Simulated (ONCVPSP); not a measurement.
# An ONCV potential for Co, from input to tests

Task: generate the file, and judge it by its errors in other configurations, its logarithmic derivatives, its ghosts and its cutoff.

Method: ONCVPSP 4.0.1.1 (patched build), PBE, scalar-relativistic.

### Step 1. Settings

The settings as typed:

- element: cobalt (Co, Z = 27)
- type: optimised norm-conserving Vanderbilt (ONCV)
- frozen core: [Ne]
- valence charge: 17
- reference configuration: 3s2 3p6 3d7 (charge +2)
- partial waves: 3s: rc 0.95 bohr, ncon 4, nbas 8, qcut 14.2 1/bohr, 2 projectors, debl 2.1 Ha; 3p: rc 1.00 bohr, ncon 4, nbas 8, qcut 11.9 1/bohr, 3 projectors, debl 3.9 Ha; 3d: rc 1.35 bohr, ncon 3, nbas 7, qcut 13.7 1/bohr, 2 projectors, debl 0.5 Ha
- local potential: polynomial inside 0.95 bohr (lpopt 5, dvloc0 -1 Ha)
- core correction: Teter function, fcfact 2.5, rcfact 1.55

The outer shells as boxes (Hund's rule for the drawing; the calculation is spin-unpolarised):

```
[Ne] core
3s [↑↓]
3p [↑↓][↑↓][↑↓]
3d [↑↓][↑↓][↑ ][↑ ][↑ ]
```

### Step 2. Generation

Input file Co.dat:

```
# ATOM AND REFERENCE CONFIGURATION
# atsym  z   nc   nv     iexc    psfile
  Co 27.00    3    3        4      upf
#
#   n    l    f
    1    0    2.00
    2    0    2.00
    2    1    6.00
    3    0    2.00
    3    1    6.00
    3    2    7.00
#
# PSEUDOPOTENTIAL AND OPTIMIZATION
# lmax
    2
#
#   l,   rc,      ep,       ncon, nbas, qcut
    0    0.95    0.00    4    8   14.20
    1    1.00    0.00    4    8   11.90
    2    1.35    0.00    3    7   13.70
#
# LOCAL POTENTIAL
# lloc, lpopt,  rc(5),   dvloc0
    4    5    0.95   -1.00
#
# VANDERBILT-KLEINMAN-BYLANDER PROJECTORs
# l, nproj, debl
    0    2    2.10
    1    3    3.90
    2    2    0.50
#
# MODEL CORE CHARGE
# icmod, fcfact, rcfact
    3    2.50    1.55
#
# LOG DERIVATIVE ANALYSIS
# epsh1, epsh2, depsh
   -6.00    5.00    0.04
#
# OUTPUT GRID
# rlmax, drl
    6.00    0.01
#
# TEST CONFIGURATIONS
# ncnf
    4
# nvcnf
#   n    l    f
    4
    3    0    2.00
    3    1    6.00
    3    2    7.00
    4    0    2.00
#
    4
    3    0    2.00
    3    1    6.00
    3    2    7.00
    4    0    1.00
#
    3
    3    0    2.00
    3    1    6.00
    3    2    6.00
#
    4
    3    0    2.00
    3    1    6.00
    3    2    8.00
    4    0    1.00
#
```

Started as:

```console
$ oncvpsp.x < Co.dat > Co.out
```

What the program wrote to Co.out (without the consistency checks and plot data):

```text
ONCVPSP  (Optimized Norm-Conservinng Vanderbilt PSeudopotential)
scalar-relativistic version 4.0.1.1, modified

#   n    l    f        energy (Ha)
    1    0    2.00    -2.7974962E+02
    2    0    2.00    -3.3728183E+01
    2    1    6.00    -2.8986724E+01
    3    0    2.00    -4.4643172E+00
    3    1    6.00    -3.1138459E+00
    3    2    7.00    -9.9457889E-01

Reference configufation results
  iterations    24
  all-electron total energy (Ha)   -1.39219723D+03

Begin loop to  construct optimized pseudo wave functions
and semi-local pseudopoentials for all angular momenta

WARNING wellstate: negative energy specified for n= 4 l=  0
WARNING scattering state with energy  0.25000000
WARNING will be used for the first projector

   Wellstate for l =  0  n =  5
     eigenvalue =   0.2500
     asymptotic potential =   0.7500
     half-point radius =  3.2453

Calculating optimized projector #   1

 for l=   0

    Fraction of norm inside rc  0.758056
    Optimizing pswf for qcut=  14.20 a_B^-1,  ecut= 100.78 Ha
    Residual kinetic energy error=  2.37D-07 Ha

    Energy error per electron        Cutoff
         Ha          eV             Ha
         0.01000     0.27211       52.86
         0.00100     0.02721       66.99
         0.00010     0.00272       78.58
         0.00001     0.00027       87.77

Calculating optimized projector #   2

 for l=   0

    Fraction of norm inside rc  0.021258
    Optimizing pswf for qcut=  14.20 a_B^-1,  ecut= 100.78 Ha
    Residual kinetic energy error=  4.58D-08 Ha

    Energy error per electron        Cutoff
         Ha          eV             Ha
         0.01000     0.27211       35.74
         0.00100     0.02721       54.01
         0.00010     0.00272       68.72
         0.00001     0.00027       80.70

   Wellstate for l =  1  n =  5
     eigenvalue =   0.7862
     asymptotic potential =   1.2862
     half-point radius =  2.9792

   Wellstate for l =  1  n =  6
     eigenvalue =   4.6862
     asymptotic potential =   5.1862
     half-point radius =  2.3487

Calculating optimized projector #   1

 for l=   1

    Fraction of norm inside rc  0.750062
    Optimizing pswf for qcut=  11.91 a_B^-1,  ecut=  70.89 Ha
    Residual kinetic energy error=  4.73D-06 Ha

    Energy error per electron        Cutoff
         Ha          eV             Ha
         0.01000     0.27211       27.98
         0.00100     0.02721       35.22
         0.00010     0.00272       42.16
         0.00001     0.00027       65.28

Calculating optimized projector #   2

 for l=   1

    Fraction of norm inside rc  0.027194
    Optimizing pswf for qcut=  11.91 a_B^-1,  ecut=  70.89 Ha
    Residual kinetic energy error=  1.84D-06 Ha

    Energy error per electron        Cutoff
         Ha          eV             Ha
         0.01000     0.27211       21.36
         0.00100     0.02721       29.54
         0.00010     0.00272       36.81
         0.00001     0.00027       58.46

Calculating optimized projector #   3

 for l=   1

    Fraction of norm inside rc  0.024480
    Optimizing pswf for qcut=  11.91 a_B^-1,  ecut=  70.89 Ha
    Residual kinetic energy error=  7.23D-06 Ha

    Energy error per electron        Cutoff
         Ha          eV             Ha
         0.01000     0.27211       24.48
         0.00100     0.02721       32.92
         0.00010     0.00272       40.50
         0.00001     0.00027       68.60

WARNING wellstate: negative energy specified for n= 4 l=  2
WARNING scattering state with energy  0.25000000
WARNING will be used for the first projector

   Wellstate for l =  2  n =  4
     eigenvalue =   0.2500
     asymptotic potential =   0.7500
     half-point radius =  2.5860

Calculating optimized projector #   1

 for l=   2

    Fraction of norm inside rc  0.776797
    Optimizing pswf for qcut=  13.69 a_B^-1,  ecut=  93.74 Ha
    Residual kinetic energy error=  1.49D-08 Ha

    Energy error per electron        Cutoff
         Ha          eV             Ha
         0.01000     0.27211       52.11
         0.00100     0.02721       62.84
         0.00010     0.00272       71.86
         0.00001     0.00027       78.99

Calculating optimized projector #   2

 for l=   2

    Fraction of norm inside rc  0.091135
    Optimizing pswf for qcut=  13.69 a_B^-1,  ecut=  93.74 Ha
    Residual kinetic energy error=  1.29D-08 Ha

    Energy error per electron        Cutoff
         Ha          eV             Ha
         0.01000     0.27211       46.62
         0.00100     0.02721       59.16
         0.00010     0.00272       69.28
         0.00001     0.00027       77.65

Construct Vanderbilt / Kleinmman-Bylander projectors

B matrix Hermiticity error, ll=   0
   1   2   -4.7697E-04

  Orthonormal projector coefficients  2.4930E+01  1.3058E+00

B matrix Hermiticity error, ll=   1
   1   2   -3.9076E-04
   1   3    7.5727E-04
   2   3    1.1108E-04

  Orthonormal projector coefficients  8.3165E+00  2.3685E+00  5.9392E-01

B matrix Hermiticity error, ll=   2
   1   2    1.3219E-04

  Orthonormal projector coefficients -7.8342E+00 -2.0654E+00

Model core correction analysis
  based on d2Exc/dn_idn_j

d2excae - all-electron derivatives

   -4.315489D-02   -3.996959D-02   -2.974698D-02
   -3.996982D-02   -3.829196D-02   -2.941128D-02
   -2.974737D-02   -2.941149D-02   -2.778934D-02

d2excps - pseudofunction derivatives with no core correction

   -4.347750D-02   -4.099130D-02   -3.294453D-02
   -4.099140D-02   -3.950570D-02   -3.195912D-02
   -3.294482D-02   -3.195929D-02   -2.922929D-02

rms 2nd derivative error    2.086171E-03

rmatch, rhocmatch    0.3967   47.8702

Teter function model core charge with specified parameters

d2excps - pseudofunction derivatives with core correction

   -4.092491D-02   -3.828829D-02   -3.144441D-02
   -3.828847D-02   -3.639735D-02   -3.044554D-02
   -3.144468D-02   -3.044563D-02   -2.832994D-02

rms 2nd derivative error    1.577958E-03

Pseudoatom total energy -143.257282

Diagnostic tests using Vanderbilt-Kleinman-Bylander pseudopotentials
  1 or more projectors used as specified by nproj input data

   l    rcore       rmatch      e in        delta e   norm test  slope test

   0   0.9500474   0.9788929  -4.4643172  -0.0000279   1.0002011   1.0002348
   0   0.9500474   0.9788929   0.2500000   0.0000803   1.0005378   1.0005378

   1   1.0025986   1.0330397  -3.1138459  -0.0000170   1.0001864   1.0002303
   1   1.0025986   1.0330397   0.7861541   0.0000692   1.0004767   1.0004767
   1   1.0025986   1.0330397   4.6861541   0.0003572   1.0005703   1.0005703

   2   1.3521540   1.3932083  -0.9945789  -0.0000062   1.0001137   1.0001235
   2   1.3521540   1.3932083   0.2500000   0.0000006   1.0002546   1.0002546

 Testing for bound ghosts
   n   l    E NL Schr. Eq   E Basis Diag.   E Cutoff

   1   0       -4.464345       -4.464074    290.80

   2   1       -3.113863       -3.113225    393.18

   3   2       -0.994585       -0.992694    141.28

 Testing for highly-localized positive-energy ghosts
       l    <radius>/rc     E Basis Diag.   E Cutoff

Test configuration 0

   n   l     f        eae           eps        diff
   1   0  2.0000 -279.74961545
   2   0  2.0000  -33.72818336
   2   1  6.0000  -28.98672406
   3   0  2.0000   -4.46431717   -4.46434503   -2.79D-05
   3   1  6.0000   -3.11384592   -3.11386296   -1.70D-05
   3   2  7.0000   -0.99457889   -0.99458510   -6.21D-06

    Total energies and differences
      AE_ref= -1.39219723D+03  AE_tst= -1.39219723D+03  dif=  0.00D+00
      PS_ref= -1.43257282D+02  PS_tst= -1.43257282D+02  dif= -3.13D-13
      PSP excitation error=  3.13D-13

Test configuration 1

   n   l     f        eae           eps        diff
   1   0  2.0000 -279.04129361
   2   0  2.0000  -33.03777093
   2   1  6.0000  -28.29482653
   3   0  2.0000   -3.76330270   -3.76353059   -2.28D-04
   3   1  6.0000   -2.41210144   -2.41247674   -3.75D-04
   3   2  7.0000   -0.30149814   -0.30103450    4.64D-04
   4   0  2.0000   -0.20102196   -0.20112109   -9.91D-05

    Total energies and differences
      AE_ref= -1.39219723D+03  AE_tst= -1.39314596D+03  dif= -9.49D-01
      PS_ref= -1.43257282D+02  PS_tst= -1.44206232D+02  dif= -9.49D-01
      PSP excitation error=  2.26D-04

Test configuration 2

   n   l     f        eae           eps        diff
   1   0  2.0000 -279.36759378
   2   0  2.0000  -33.35691557
   2   1  6.0000  -28.61456758
   3   0  2.0000   -4.08745788   -4.08758420   -1.26D-04
   3   1  6.0000   -2.73676600   -2.73697517   -2.09D-04
   3   2  7.0000   -0.62324404   -0.62297076    2.73D-04
   4   0  1.0000   -0.46903058   -0.46911065   -8.01D-05

    Total energies and differences
      AE_ref= -1.39219723D+03  AE_tst= -1.39281409D+03  dif= -6.17D-01
      PS_ref= -1.43257282D+02  PS_tst= -1.43874235D+02  dif= -6.17D-01
      PSP excitation error=  9.67D-05

Test configuration 3

   n   l     f        eae           eps        diff
   1   0  2.0000 -280.48161099
   2   0  2.0000  -34.48219464
   2   1  6.0000  -29.73874515
   3   0  2.0000   -5.17238321   -5.17219426    1.89D-04
   3   1  6.0000   -3.81319088   -3.81330788   -1.17D-04
   3   2  6.0000   -1.65982375   -1.65746771    2.36D-03

    Total energies and differences
      AE_ref= -1.39219723D+03  AE_tst= -1.39087905D+03  dif=  1.32D+00
      PS_ref= -1.43257282D+02  PS_tst= -1.41939931D+02  dif=  1.32D+00
      PSP excitation error=  8.35D-04

Test configuration 4

   n   l     f        eae           eps        diff
   1   0  2.0000 -278.86800243
   2   0  2.0000  -32.84299749
   2   1  6.0000  -28.10213382
   3   0  2.0000   -3.58694669   -3.58685248    9.42D-05
   3   1  6.0000   -2.24073493   -2.24061847    1.16D-04
   3   2  8.0000   -0.15572930   -0.15577922   -4.99D-05
   4   0  1.0000   -0.16077066   -0.16071139    5.93D-05

    Total energies and differences
      AE_ref= -1.39219723D+03  AE_tst= -1.39319020D+03  dif= -9.93D-01
      PS_ref= -1.43257282D+02  PS_tst= -1.44250272D+02  dif= -9.93D-01
      PSP excitation error=  2.57D-05
```

Wall time 3.5 s (1 thread of AMD EPYC 9R45, shared host).

The projector energies used in the s channel were -4.464, 0.250 Ha; the program set a typed value aside. The projector energies used in the d channel were -0.995, 0.250 Ha; the program set a typed value aside.

All-electron and pseudo partial waves u(r) = r·R(r), from the program's wave files:

```tsv
r (bohr)	3d AE	3d PS	3p AE	3p PS
0.068	0.0336	0.0054	-0.4092	0.0329
0.135	0.1568	0.0397	-0.6243	0.1250
0.202	0.3303	0.1220	-0.4529	0.2657
0.270	0.5105	0.2583	-0.0834	0.4407
0.338	0.6672	0.4347	0.3171	0.6283
0.405	0.7883	0.6234	0.6561	0.8055
0.473	0.8764	0.8013	0.9126	0.9600
0.540	0.9316	0.9394	1.0767	1.0750
0.608	0.9606	1.0287	1.1658	1.1479
0.675	0.9678	1.0648	1.1929	1.1762
0.742	0.9593	1.0582	1.1761	1.1661
0.810	0.9389	1.0213	1.1283	1.1242
0.878	0.9104	0.9688	1.0609	1.0599
0.945	0.8772	0.9128	0.9837	0.9834
1.013	0.8402	0.8585	0.9005	0.9003
1.080	0.8020	0.8097	0.8180	0.8178
1.148	0.7625	0.7649	0.7365	0.7364
1.215	0.7236	0.7241	0.6602	0.6601
1.283	0.6848	0.6847	0.5880	0.5879
1.350	0.6474	0.6474	0.5224	0.5223
1.418	0.6107	0.6107	0.4616	0.4615
1.485	0.5759	0.5759	0.4075	0.4074
1.553	0.5420	0.5420	0.3580	0.3580
1.620	0.5101	0.5101	0.3146	0.3145
1.688	0.4793	0.4792	0.2752	0.2751
1.755	0.4504	0.4503	0.2408	0.2408
```

Densities times 4π (e/bohr³); a dash where the program caps the true core:

```tsv
r (bohr)	pseudo valence	true core	model core
0.068	1.788	–	115.1
0.202	14.91	–	84.77
0.338	38.24	120.4	44.65
0.473	53.71	13.96	16.21
0.608	49.69	1.495	3.649
0.742	34.61	0.1584	0.3996
0.878	20.3	0.01621	0.005298
1.013	11.27	0.001699	0.002489
1.148	6.284	0.00018	0.0004643
1.283	3.577	1.931e-05	6.149e-05
1.418	2.08	2.116e-06	6.546e-05
1.553	1.236	2e-07	7.575e-07
1.688	0.752	0	1.104e-05
```

### Step 3. Transferability, from the output's test configurations

The tests as a table, with energies relative to 3s2 3p6 3d7.

```tsv
valence configuration	charge	ΔE all-electron (eV)	error AE − PS (meV)
3s2 3p6 3d7 4s2	0	-25.816	+6.1
3s2 3p6 3d7 4s1	+1	-16.786	+2.6
3s2 3p6 3d6	+3	35.870	+23
3s2 3p6 3d8 4s1	0	-27.020	+0.7
```

### Step 4. Does it scatter like the atom?

Taken from the files of the generation run. The phase is arctan(r·R′/R) of the radial function R, unwrapped, with energies in Ha. A pole is an energy at which the radial function vanishes at the test radius. The pseudo phase is shifted by a multiple of π to meet the all-electron one at the reference energy. Levels narrower than the energy grid can be missing from the poles. The last column is the largest difference on the grid between −0.5 and +0.5 Ha.

| channel | radius (bohr) | reference (Ha) | poles AE | poles PS | window around the reference with phases within 0.05 rad (Ha) | largest difference near zero (rad) |
| --- | --- | --- | --- | --- | --- | --- |
| s | 0.96 | -4.46 | -0.94 | -0.94 | the whole range | 0.000 |
| p | 1.01 | -3.11 | -0.33 | -0.33 | the whole range | 0.000 |
| d | 1.37 | -0.99 | -0.17 | -0.17 | the whole range | 0.000 |

Phases (rad) along the scan:

```tsv
E (Ha)	s AE	s PS	d AE	d PS
-5.96	-0.647	-0.647	1.277	1.277
-5.40	-0.917	-0.917	1.254	1.254
-4.84	-1.103	-1.103	1.224	1.224
-4.28	-1.233	-1.233	1.183	1.183
-3.72	-1.327	-1.327	1.126	1.126
-3.16	-1.398	-1.398	1.037	1.037
-2.60	-1.454	-1.454	0.875	0.875
-2.04	-1.500	-1.500	0.496	0.496
-1.48	-1.538	-1.538	-0.438	-0.438
-0.92	-1.572	-1.572	-1.203	-1.203
-0.36	-1.603	-1.603	-1.508	-1.508
0.20	-1.631	-1.631	-1.675	-1.675
0.76	-1.658	-1.658	-1.811	-1.811
1.32	-1.684	-1.684	-1.963	-1.963
1.88	-1.711	-1.711	-2.190	-2.189
2.44	-1.738	-1.738	-2.607	-2.604
3.00	-1.767	-1.767	-3.301	-3.295
3.56	-1.799	-1.799	-3.890	-3.884
4.12	-1.834	-1.834	-4.196	-4.191
4.68	-1.874	-1.874	-4.360	-4.355
```

### Step 5. Plane-wave cutoff and ghosts

From the same output: the cutoffs (Ha) at which the residual kinetic energy of the hardest occupied pseudo-wave falls to 1 and 0.1 mHa per electron are 67 Ha and 79 Ha.

The program's own ghost test: no bound ghost flagged; no localised positive-energy state flagged.

Cutoff (Ha) at which the first wave of each channel reaches a given error (Ha per electron):

```tsv
error	s	p	d
1.0e-02	52.9	28.0	52.1
3.2e-03	60.7	32.0	57.7
1.0e-03	67.0	35.2	62.8
3.2e-04	73.5	38.3	67.5
1.0e-04	78.6	42.2	71.9
3.2e-05	83.6	57.1	75.6
1.0e-05	87.8	65.3	79.0
```

### Step 6. Summary of results

| quantity | value |
| --- | --- |
| cutoffs for 1 and 0.1 mHa per electron, occupied waves | 67 Ha and 79 Ha |
| bound ghosts | none found |
| GHOST(+) flags | none at low energy |
| largest test error (AE − PS) | +23 meV, for 3s2 3p6 3d6 |
| largest phase difference near zero energy, channels read | 0.000 rad |
| rms error of d²Exc/dn², without and with the model core | 2.09 and 1.58 mHa |
| projector energies reset by the program | s: -4.464, 0.250 Ha; d: -0.995, 0.250 Ha |

In words: By total energies transferability is good: the largest error is 23 meV on 35.9 eV, for 3s2 3p6 3d6. The potential is very hard: the looser tolerance needs 67 Ha. It is free of bound ghosts as far as tested. Near zero energy the phases of the channels with partial waves agree within 0.001 rad. These are tests on the free atom; a crystal test is still owed.
